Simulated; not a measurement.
This script for a test of scalar relativity of H3SeSi, SMILES [SiH2][SeH] with the program's Python interface holds a mistake.

`run_x2c.py`
```python
import dft as az
import numpy as np

XC = "b3lyp"
VDW = "d4"
SMEARING = "fermi_dirac"
SMEARING_WIDTH = 0.1

molecule = (
    az.Crystal.molecule()
    .atom("Si", [0.1859, -0.951, 0.1794])
    .atom("Se", [1.2486, 1.0788, 0.0864])
    .atom("H", [-0.9649, -0.8246, 1.1597])
    .atom("H", [-0.3765, -1.1794, -1.1535])
    .atom("H", [-0.0432, 1.8026, -0.3133])
)

job = molecule.calculation()
job = job.functional(XC, dispersion=VDW)
job = job.spin("collinear", total=1)
job = job.occupations(SMEARING, width=SMEARING_WIDTH)
job = job.forces()
sets = {"none": "cc-pVTZ", "scalar": "cc-pVTZ-DK"}
found = {kind: job.basis(gaussian=basis).pseudopotentials(relativity=kind).run().report for kind, basis in sets.items()}
for kind, each in found.items():
    dipole = 4.803205 * np.linalg.norm(each["charge_distribution"]["dipole_moment_e_ang"])
    print(f"{kind:7s} E = {each['free_energy_ev']:.4f} eV  dipole {dipole:.3f} D  largest force component {np.abs(each['forces_ev_ang']).max():.4f} eV/A")
print(f"relativity lowers the total energy by {found['none']['free_energy_ev'] - found['scalar']['free_energy_ev']:.3f} eV")
```

`python run_x2c.py` gives:
```text
Traceback (most recent call last):
  File "run_x2c.py", line 24, in <module>
    found = {kind: job.basis(gaussian=basis).pseudopotentials(relativity=kind).run().report for kind, basis in sets.items()}
                   ~~~~~~~~~~~~~~~~~~~~~~~~~~~~~~~~~~~~~~~~~~~~~~~~~~~~~~~~~~~~~~~^^
  ...
dft.RefusalError: invalid value for `basis.gaussian`: such a run doesn't read scf.occupations; remove what it names
```
(Library frames cut from the traceback.)

What is wrong, and how is it mended?

The fault: in this program a Gaussian-basis run takes no smearing. The correction:

```diff
--- before
+++ after
@@ -5,4 +5,2 @@
 VDW = "d4"
-SMEARING = "fermi_dirac"
-SMEARING_WIDTH = 0.1
 
@@ -20,3 +18,2 @@
 job = job.spin("collinear", total=1)
-job = job.occupations(SMEARING, width=SMEARING_WIDTH)
 job = job.forces()
```

The mended script runs so:

```console
$ python run_x2c.py
none    E = -73278.4452 eV  dipole 0.936 D  largest force component 0.8661 eV/A
scalar  E = -74065.1679 eV  dipole 0.879 D  largest force component 0.8688 eV/A
relativity lowers the total energy by 786.723 eV
```

Reading the output:
- Total energies depend on the basis set; only differences at equal settings carry meaning.
- The geometry is a force-field or estimated start, not a minimum of this method. The basis set changes with the Hamiltonian (a set recontracted for scalar relativity), and most of the change in the total lies in the cores.
- b3lyp holds the VWN-RPA fit, as in Gaussian; the form of ORCA and Turbomole is b3lyp5.
- It ran for 14 s on 1 thread of Intel(R) Xeon(R) Platinum 8375C CPU @ 2.90GHz (Ice Lake), with other jobs on the host, peak memory 0.36 GiB.
